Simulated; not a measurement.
# Lu3Si2Br: from a guess to a relaxed structure, part 3 of 4

The task: take a trial cell of Lu3Si2Br to zero force and stress.

DFT PBE, scalar-relativistic, plane waves, PAW. The steps go on from the part before.

### 4 Another rough relaxation

The end of the coarse run is made exact in the group found at a tolerance of 0.06 Å and reduced to its primitive cell.

Input file input.yaml:

```yaml
crystal:
  lattice:
    - [5.6855580572, 0.0, 0.0]
    - [-2.8427790286, 4.9238377122, 0.0]
    - [0.0, 0.0, 5.6394230776]
  atoms:
    - { symbol: Lu, position: [0.3333333333, 0.6666666667, 0.0] }
    - { symbol: Lu, position: [0.6666666667, 0.3333333333, 0.0] }
    - { symbol: Lu, position: [0.0, 0.0, 0.0] }
    - { symbol: Si, position: [0.3333333333, 0.6666666667, 0.5] }
    - { symbol: Si, position: [0.6666666667, 0.3333333333, 0.5] }
    - { symbol: Br, position: [0.0, 0.0, 0.5] }
basis:
  ecutwfc: 420
kpoints:
  mp_grid: { grid: [6, 6, 4] }
hamiltonian:
  xc: pbe
scf:
  occupations: { method: gaussian, width: 0.1 }
  lower_state_search: "off"
output:
  forces: true
  stress: true
  eigenvalues: true
relax:
  adjacent_minimum: "off"
  f_tol: 0.04
  max_steps: 70
  cell: { stress_tol: 0.4 }
```

Started as:

```console
$ dft run input.yaml --threads 1 --pin off --max-ram 2560MiB --backend cpu --events-out ev --progress --plain --runs-dir out
```

Log:

```text
Warning: RAYON_NUM_THREADS=1 ignored (pool sized by the plan → 1); use --threads N
Engine: dft, x86_64-unknown-linux-gnu
Pseudopotentials: kind: paw
Pseudopotential: Lu, paw, valence charge 25, recommended cutoff 420 eV (normal), Lu.paw
Pseudopotential: Si, paw, valence charge 4, recommended cutoff 420 eV (normal), Si.paw
Pseudopotential: Br, paw, valence charge 7, recommended cutoff 420 eV (normal), Br.paw
Functional definition: PBE
  parameter kappa = 0.804
  parameter beta = 0.06672455060314922
  exchange = pbe_x(kappa = kappa, mu = beta*pi^2/3)
  correlation = pbe_c(beta = beta)
Crystal: 6 atoms, lattice volume = 157.874 Å³
Basis set: ecut = 420 eV, 3055 PW (Γ), exchange–correlation on 80×80×80 points (8 copies of the dense FFT grid, shifted against one another)
Bands: 54, of which v1, the nominal top of the filled ones, is band 45 counted from 1 (44 counted from 0)
Symmetry: 24 space group operations
Space group: P6/mmm (ITA 191), of the structure as read, at distance tolerance 5.4e-5 Å
k-points: 21 of 144
Non-local potential: Lu, projectors of the file, l = 0: 3, l = 1: 2, l = 2: 2, l = 3: 3
Non-local potential: Si, projectors of the file, l = 0: 2, l = 1: 2, l = 2: 2
Non-local potential: Br, projectors of the file, l = 0: 2, l = 1: 2, l = 2: 2
PAW form: soft (Blöchl's): semilocal exchange-correlation on the pseudo side does not see the compensation charge
PAW one-centre angular grid: Lu, 590 points (default); XC on 64 Gauss nodes
PAW one-centre angular grid: Si, 110 points (default); XC on 64 Gauss nodes
PAW one-centre angular grid: Br, 110 points (default); XC on 64 Gauss nodes
Initial density: superposition of atomic densities (neutral atoms: chi_scale 0, normalization atom), corrected by the library's trained network
Initial wavefunctions: pseudopotential atomic-orbital guess
Functional: x = pbe(κ = 0.804, μ = 0.2195149727645171), c = pbe(β = 0.06672455060314922)
SCF iter   1: F=—  HF=-48250.142839 eV  |F-HF|=—  |Δ(HF+E_count)|=         —  Δρ=5.81e-3  dr2=1.56e-1  ethr=1.77e-3  ⟨swp⟩=8.3  Hψ=5199  notcnv=0
preconditioner: auto → Kerker (q_TF=auto, 2.484 Å⁻¹)  [metal: Δε(μ)=0.046 eV  Ē_g=6.404 eV  σ=0.100 eV  W_gap=0.25  n_scr=40 (ndim 8)  ℏωp=24.0 eV  f_vac=0.000  D(μ)=2.66/eV (n_scr^D=20)]
SCF iter   2: F=—  HF=-48250.115079 eV  |F-HF|=—  |Δ(HF+E_count)|=   2.78e-2  Δρ=3.52e-3  dr2=6.50e-2  ethr=1.73e-4  ⟨swp⟩=2.7  Hψ=2297  notcnv=0  defer=7
SCF iter   3: F=—  HF=-48250.107612 eV  |F-HF|=—  |Δ(HF+E_count)|=   7.47e-3  Δρ=1.70e-3  dr2=6.36e-3  ethr=7.22e-5  ⟨swp⟩=2.0  Hψ=1760  notcnv=0  defer=7
SCF iter   4: F=—  HF=-48250.101150 eV  |F-HF|=—  |Δ(HF+E_count)|=   6.46e-3  Δρ=8.60e-4  dr2=1.97e-3  ethr=7.07e-6  ⟨swp⟩=3.0  Hψ=2664  notcnv=0  defer=23
SCF iter   5: F=—  HF=-48250.100847 eV  |F-HF|=—  |Δ(HF+E_count)|=   3.03e-4  Δρ=3.78e-4  dr2=5.44e-4  ethr=2.19e-6  ⟨swp⟩=2.1  Hψ=1953  notcnv=0  defer=23
SCF iter   6: F=—  HF=-48250.100859 eV  |F-HF|=—  |Δ(HF+E_count)|=   1.18e-5  Δρ=2.63e-4  dr2=9.12e-5  ethr=6.04e-7  ⟨swp⟩=2.5  Hψ=2079  notcnv=0  defer=23
SCF iter   7: F=—  HF=-48250.100755 eV  |F-HF|=—  |Δ(HF+E_count)|=   1.04e-4  Δρ=1.29e-4  dr2=2.22e-5  ethr=1.01e-7  ⟨swp⟩=3.0  Hψ=2674  notcnv=0  defer=23
SCF iter   8: F=—  HF=-48250.100705 eV  |F-HF|=—  |Δ(HF+E_count)|=   4.95e-5  Δρ=2.97e-5  dr2=2.39e-6  ethr=2.47e-8  ⟨swp⟩=2.0  Hψ=2011  notcnv=0  defer=23
SCF iter   9: F=—  HF=-48250.100705 eV  |F-HF|=—  |Δ(HF+E_count)|=   2.83e-7  Δρ=7.79e-6  dr2=1.04e-7  ethr=2.65e-9  ⟨swp⟩=2.1  Hψ=2041  notcnv=0  defer=23
SCF iter  10: F=-48250.100705 eV  HF=-48250.100705 eV  |F-HF|=2.31e-8  |Δ(HF+E_count)|=   1.93e-8  Δρ=3.02e-6  dr2=2.21e-8  ethr=1.11e-10  ⟨swp⟩=14.8  Hψ=7942  notcnv=0
SCF 1 converged in 10 iterations: F = -48250.100705 eV  dr2 = 2.21e-8
relax step   1: F+E_penalty+E_count = -48250.10070519 eV  Δ(F+E_penalty+E_count) = +0.000e0 eV  max|allowed force component| = 1.788e-16 eV/Å  Δτ_max = 0.0000 Å  P = +0.553 GPa  Ω = 157.874 Å³  (10 SCF iters, dr2 threshold 1.00e-7 eV, accepted)
Crystal: 6 atoms, lattice volume = 161.356 Å³
Basis set: ecut = 420 eV, 3163 PW (Γ), exchange–correlation on 80×80×80 points (8 copies of the dense FFT grid, shifted against one another)
Initial density: handed on by an earlier stage of this run
Initial wavefunctions: those handed on with the density
iter 1 solved again at ethr=7.99e-5 eV; its pass at ethr=3.10e-3 eV (dr2=7.19e-2 eV) is discarded
SCF iter   1: F=—  HF=-48250.125173 eV  |F-HF|=—  |Δ(HF+E_count)|=         —  Δρ=2.81e-3  dr2=7.20e-2  ethr=7.99e-5  ⟨swp⟩=2.0  Hψ=7025  notcnv=0
preconditioner: auto → Resta (q_TF=auto, 2.475 Å⁻¹)  ε∞=14.9  [insulator: Δε(μ)=0.120 eV  Ē_g=6.366 eV  σ=0.100 eV  W_gap=0.58  n_scr=40 (ndim 8)  ℏωp=23.7 eV  f_vac=0.000  D(μ)=1.95/eV (n_scr^D=8)  ε∞_Penn≈14.9]
SCF iter   2: F=—  HF=-48250.113860 eV  |F-HF|=—  |Δ(HF+E_count)|=   1.13e-2  Δρ=1.33e-3  dr2=1.69e-2  ethr=7.99e-5  ⟨swp⟩=1.6  Hψ=1206  notcnv=0
SCF iter   3: F=—  HF=-48250.111077 eV  |F-HF|=—  |Δ(HF+E_count)|=   2.78e-3  Δρ=5.70e-4  dr2=8.06e-4  ethr=1.88e-5  ⟨swp⟩=2.0  Hψ=1941  notcnv=0
SCF iter   4: F=—  HF=-48250.111155 eV  |F-HF|=—  |Δ(HF+E_count)|=   7.75e-5  Δρ=3.95e-4  dr2=5.35e-4  ethr=8.95e-7  ⟨swp⟩=3.1  Hψ=2703  notcnv=0
SCF iter   5: F=—  HF=-48250.110930 eV  |F-HF|=—  |Δ(HF+E_count)|=   2.25e-4  Δρ=2.52e-4  dr2=1.86e-4  ethr=5.94e-7  ⟨swp⟩=3.0  Hψ=2715  notcnv=0
SCF iter   6: F=—  HF=-48250.110793 eV  |F-HF|=—  |Δ(HF+E_count)|=   1.37e-4  Δρ=7.33e-5  dr2=1.59e-5  ethr=2.07e-7  ⟨swp⟩=3.0  Hψ=2346  notcnv=0
SCF iter   7: F=—  HF=-48250.110792 eV  |F-HF|=—  |Δ(HF+E_count)|=   8.21e-7  Δρ=2.22e-5  dr2=9.74e-7  ethr=1.77e-8  ⟨swp⟩=2.7  Hψ=2133  notcnv=0
SCF iter   8: F=—  HF=-48250.110791 eV  |F-HF|=—  |Δ(HF+E_count)|=   4.88e-7  Δρ=1.61e-5  dr2=3.73e-7  ethr=6.67e-10  ⟨swp⟩=13.6  Hψ=8710  notcnv=0
SCF iter   9: F=-48250.110791 eV  HF=-48250.110791 eV  |F-HF|=3.38e-8  |Δ(HF+E_count)|=   2.07e-7  Δρ=4.86e-6  dr2=3.49e-8  ethr=4.14e-10  ⟨swp⟩=6.8  Hψ=5757  notcnv=0
SCF 2 converged in 9 iterations: F = -48250.110791 eV  dr2 = 3.49e-8
relax step   2: F+E_penalty+E_count = -48250.11079101 eV  Δ(F+E_penalty+E_count) = -1.009e-2 eV  max|allowed force component| = 8.211e-17 eV/Å  Δτ_max = 0.0000 Å  P = -0.059 GPa  Ω = 161.356 Å³  energy of the carried Pulay correction = -6.857e-4 eV  (9 SCF iters, dr2 threshold 6.00e-7 eV, accepted)
Initial wavefunctions: pseudopotential atomic-orbital guess (no wavefunctions were taken with the density)
iter 1 solved again at ethr=5.68e-7 eV; its pass at ethr=3.10e-3 eV (dr2=5.11e-4 eV) is discarded
SCF iter   1: F=—  HF=-48250.111560 eV  |F-HF|=—  |Δ(HF+E_count)|=         —  Δρ=6.92e-5  dr2=3.21e-7  ethr=5.68e-7  ⟨swp⟩=4.6  Hψ=9675  notcnv=0
eigensolver tolerance schedule: the retry pair's looser diagonalisation over-reported the residual by 1589.99 of it (diagonalisation noise at 0.41 of the residual, at the tolerance the schedule requests for it); recorded, not acted on — ethr = c·dr2/N_el stays at c = 1.0e-1
preconditioner: auto → Resta (q_TF=auto, 2.475 Å⁻¹)  ε∞=14.9  [insulator: Δε(μ)=0.114 eV  Ē_g=6.367 eV  σ=0.100 eV  W_gap=0.56  n_scr=40 (ndim 8)  ℏωp=23.7 eV  f_vac=0.000  D(μ)=2.33/eV (n_scr^D=8)  ε∞_Penn≈14.9]
SCF iter   2: F=—  HF=-48250.111541 eV  |F-HF|=—  |Δ(HF+E_count)|=   1.91e-5  Δρ=3.84e-5  dr2=3.64e-7  ethr=3.57e-10  ⟨swp⟩=4.0  Hψ=3877  notcnv=0
SCF iter   3: F=—  HF=-48250.111545 eV  |F-HF|=—  |Δ(HF+E_count)|=   4.17e-6  Δρ=2.73e-5  dr2=7.26e-8  ethr=3.57e-10  ⟨swp⟩=3.1  Hψ=2292  notcnv=0
SCF iter   4: F=-48250.111551 eV  HF=-48250.111551 eV  |F-HF|=2.13e-8  |Δ(HF+E_count)|=   5.68e-6  Δρ=2.31e-6  dr2=2.40e-9  ethr=4.27e-12  ⟨swp⟩=8.3  Hψ=8468  notcnv=0
SCF 3 converged in 4 iterations: F = -48250.111551 eV  dr2 = 2.40e-9
relax step   3: F+E_penalty+E_count = -48250.11155065 eV  Δ(F+E_penalty+E_count) = -7.596e-4 eV  max|allowed force component| = 7.864e-17 eV/Å  Δτ_max = 0.0000 Å  P = -0.055 GPa  Ω = 161.356 Å³  stress off target by 5.92e-2 GPa  SCF on the basis re-selected at this cell (its energy is not comparable with the rows above)  (4 SCF iters)
basis re-selected at this cell: Δ(F+E_penalty+E_count) = -7.596e-4 eV, ΔP = +0.004 GPa vs the last step (what re-selecting the basis moved, of the pressure what is left beyond the Pulay correction that the steps carried, after the strain that the cell walked since its last selection, with what the two solves' SCF thresholds leave and, on support functions, any second-order correction that the steps lacked; it is no measure of the basis error at this ecutwfc). This SCF's stress stands 5.92e-2 GPa from its target on what of the cell is left free (relax.cell.stress_tol is 4.00e-1 GPa) and its largest allowed force component is 7.86e-17 eV/Å (relax.f_tol is 4.00e-2 eV/Å): within both
SCF converged after 4 iterations
Free energy (F): -48250.111551 eV
Harris-Foulkes:  -48250.111551 eV  (|F-HF|=2.13e-8)
Internal energy: -48250.099876 eV  (E = F + TS)
E sigma→0 (E₀):  -48250.105714 eV
Entropy (-TS):   -0.011674 eV (-1.946 meV/atom)
Fermi energy:    10.023959 eV
--- Per-component energies (eV) ---
  E_band       = -245.464400
  E_kinetic    = 1461.666235
  E_local      = -25074.507799  (includes V_loc(G=0)·N_el)
  E_nonlocal   = 1853.717040
  E_hartree    = 10719.716813
  E_xc         = -1025.186591
  E_vxc        = -966.153649  (∫ρ·V_xc dr)
  E_paw        = -25394.143351  (= ΣΔE_a)
  E_vpaw       = 1040.379293  (= ΣTr[D̂ρ^β])
  E_aug_tail   = 0.000113  (compensation charges beyond the density's cutoff)
  E_ewald      = -10791.362334
  E_smearing   = -0.011674  (= −TS)
  E_closure    = -0.000000  (closes the sum)
  Σ components = -48250.111551   (vs F -48250.111551, Δ=0.00e0)
--- Forces (eV/Å), atoms counted from 1 ---
  atom   1  Lu    -0.00000000    -0.00000000    -0.00000000
  atom   2  Lu     0.00000000     0.00000000     0.00000000
  atom   3  Lu     0.00000000    -0.00000000     0.00000000
  atom   4  Si    -0.00000000    -0.00000000    -0.00000000
  atom   5  Si     0.00000000     0.00000000     0.00000000
  atom   6  Br     0.00000000    -0.00000000     0.00000000
  max |Σ_I F_I| component: 2.78e-17 eV/Å
--- Stress (GPa, compression-positive) ---
       -0.052310      -0.000000       0.000000
       -0.000000      -0.052310       0.000000
        0.000000       0.000000      -0.059236
  P = ⅓ Tr σ = -0.0546 GPa (-0.546 kbar)
--- Band table (eV; the first three rows and the last of 21) ---
  k-point 0: bands = ["-46.8330", "-46.0719", "-46.0471", "-17.6299", "-17.5169", "-17.5169", "-16.9419", "-16.9419", "-16.7240", "-16.6645", "-16.6474", "-16.6474", "-6.2547", "1.8881", "4.2514", "4.2871", "4.3797", "4.3797", "4.4051", "4.4051", "4.4101", "4.4146", "5.0397", "5.0509", "5.1196", "5.1219", "5.1246", "5.1246", "5.1308", "5.1308", "5.1451", "5.1451", "5.1488", "5.1675", "5.1675", "5.1765", "5.2781", "5.4826", "5.4826", "6.3405", "8.1460", "8.1460", "8.9372", "10.6912", "10.6912", "10.8612", "10.8612", "10.9534", "10.9534", "11.0391", "11.4297", "11.4297", "12.3421", "12.4925"]
  k-point 1: bands = ["-46.8330", "-46.0719", "-46.0471", "-17.6344", "-17.5168", "-17.5168", "-16.9419", "-16.9419", "-16.7257", "-16.6658", "-16.6474", "-16.6474", "-6.1803", "2.1233", "4.1500", "4.3924", "4.3924", "4.3937", "4.4045", "4.4045", "4.4101", "4.4856", "4.5238", "5.0407", "5.0509", "5.1123", "5.1123", "5.1189", "5.1219", "5.1239", "5.1239", "5.1487", "5.1487", "5.1564", "5.1735", "5.1735", "5.2378", "5.4154", "5.4154", "6.3646", "8.0427", "8.0427", "8.5747", "9.7057", "10.4686", "10.4686", "10.5156", "10.5156", "11.3920", "11.3920", "12.3823", "12.3823", "12.5680", "12.5680"]
  k-point 2: bands = ["-46.8330", "-46.0719", "-46.0471", "-17.6389", "-17.5167", "-17.5167", "-16.9418", "-16.9418", "-16.7274", "-16.6671", "-16.6474", "-16.6474", "-6.1036", "2.4460", "3.6167", "4.4038", "4.4038", "4.4039", "4.4068", "4.4068", "4.4102", "4.4183", "4.6863", "5.0392", "5.0510", "5.0889", "5.0889", "5.1186", "5.1219", "5.1234", "5.1234", "5.1522", "5.1522", "5.1753", "5.1785", "5.1785", "5.3559", "5.3559", "5.3835", "5.9324", "7.9455", "7.9455", "8.5255", "8.6888", "10.3550", "10.3550", "10.4047", "10.4047", "11.7113", "11.7113", "12.4991", "12.4991", "13.2702", "13.2702"]
  k-point 20: bands = ["-46.8327", "-46.0597", "-46.0597", "-17.6369", "-17.5139", "-17.5139", "-16.9738", "-16.7791", "-16.7791", "-16.6984", "-16.6984", "-16.6551", "-6.0800", "2.7582", "2.7582", "4.0685", "4.4061", "4.4061", "4.4063", "4.4063", "4.4096", "4.4100", "4.4103", "5.0765", "5.0765", "5.0792", "5.0792", "5.1115", "5.1278", "5.1278", "5.1467", "5.1489", "5.1633", "5.1633", "5.1676", "5.1676", "5.1832", "6.3101", "6.3101", "6.7958", "6.7958", "7.6582", "8.6043", "9.5850", "9.5850", "10.5518", "10.5518", "11.0022", "11.0192", "11.0192", "12.4247", "12.4512", "12.4512", "12.8522"]
--- Relaxed structure (2 steps of the walk, 2 accepted, 1 SCFs on fresh bases) ---
  F+E_penalty+E_count = -48250.11155065 eV   max|allowed force component| = 7.864e-17 eV/Å   (the final SCF, on the basis selected at the relaxed cell)
  cell:  # Å, volume = 161.3555 Å³
    - [5.753414395665052, -4.322169570832081e-33, -1.0540544084075768e-18]
    - [-2.876707197832526, 4.982603025145028, 5.270272042037893e-19]
    - [-1.045501373134004e-18, 1.3397180286599906e-33, 5.628619588767893]
  atoms:
    - { symbol: Lu, position: [0.3333333333333333, 0.6666666666666666, -1.3332952477413351e-34] }
    - { symbol: Lu, position: [0.6666666666666665, 0.3333333333333333, 9.62964972193618e-35] }
    - { symbol: Lu, position: [2.5565795537860885e-34, -2.173022635496626e-35, -9.273015376718553e-69] }
    - { symbol: Si, position: [0.3333333333333333, 0.6666666666666666, 0.5] }
    - { symbol: Si, position: [0.6666666666666665, 0.3333333333333333, 0.5] }
    - { symbol: Br, position: [2.1666711874356403e-34, 4.346045270993237e-36, 0.5] }
```

Wall time 44 s (1 thread of AMD EPYC 7R43 (Zen 3), shared host); peak memory 0.56 GiB.

The steps of the relaxation:

```
step  E - E(step 1) (eV/cell)  largest force component (eV/Å)  pressure (GPa)  volume (Å³)
   1                   0.0000                          0.0000            0.55       157.87
   2                  -0.0101                          0.0000           -0.06       161.36
   3                  -0.0108                          0.0000           -0.05       161.36
```

Step 1 is the start. Step 3 repeats the geometry before it on a plane-wave basis chosen anew for that cell, so its energy need not be comparable with the rows above.

|  | before | after | change |
| --- | --- | --- | --- |
| a (Å) | 5.686 | 5.753 | +1.2 % |
| b (Å) | 5.686 | 5.753 | +1.2 % |
| c (Å) | 5.639 | 5.629 | -0.2 % |
| volume (Å³/atom) | 26.31 | 26.89 | +2.2 % |
| shortest distance (Å) | 2.820 | 2.814 | -0.2 % |
| space group (0.01 Å) | P6/mmm | P6/mmm | same |

The run keeps the 24 symmetry operations of the start, so it could not have lowered the symmetry.

[end of part 3 of 4]
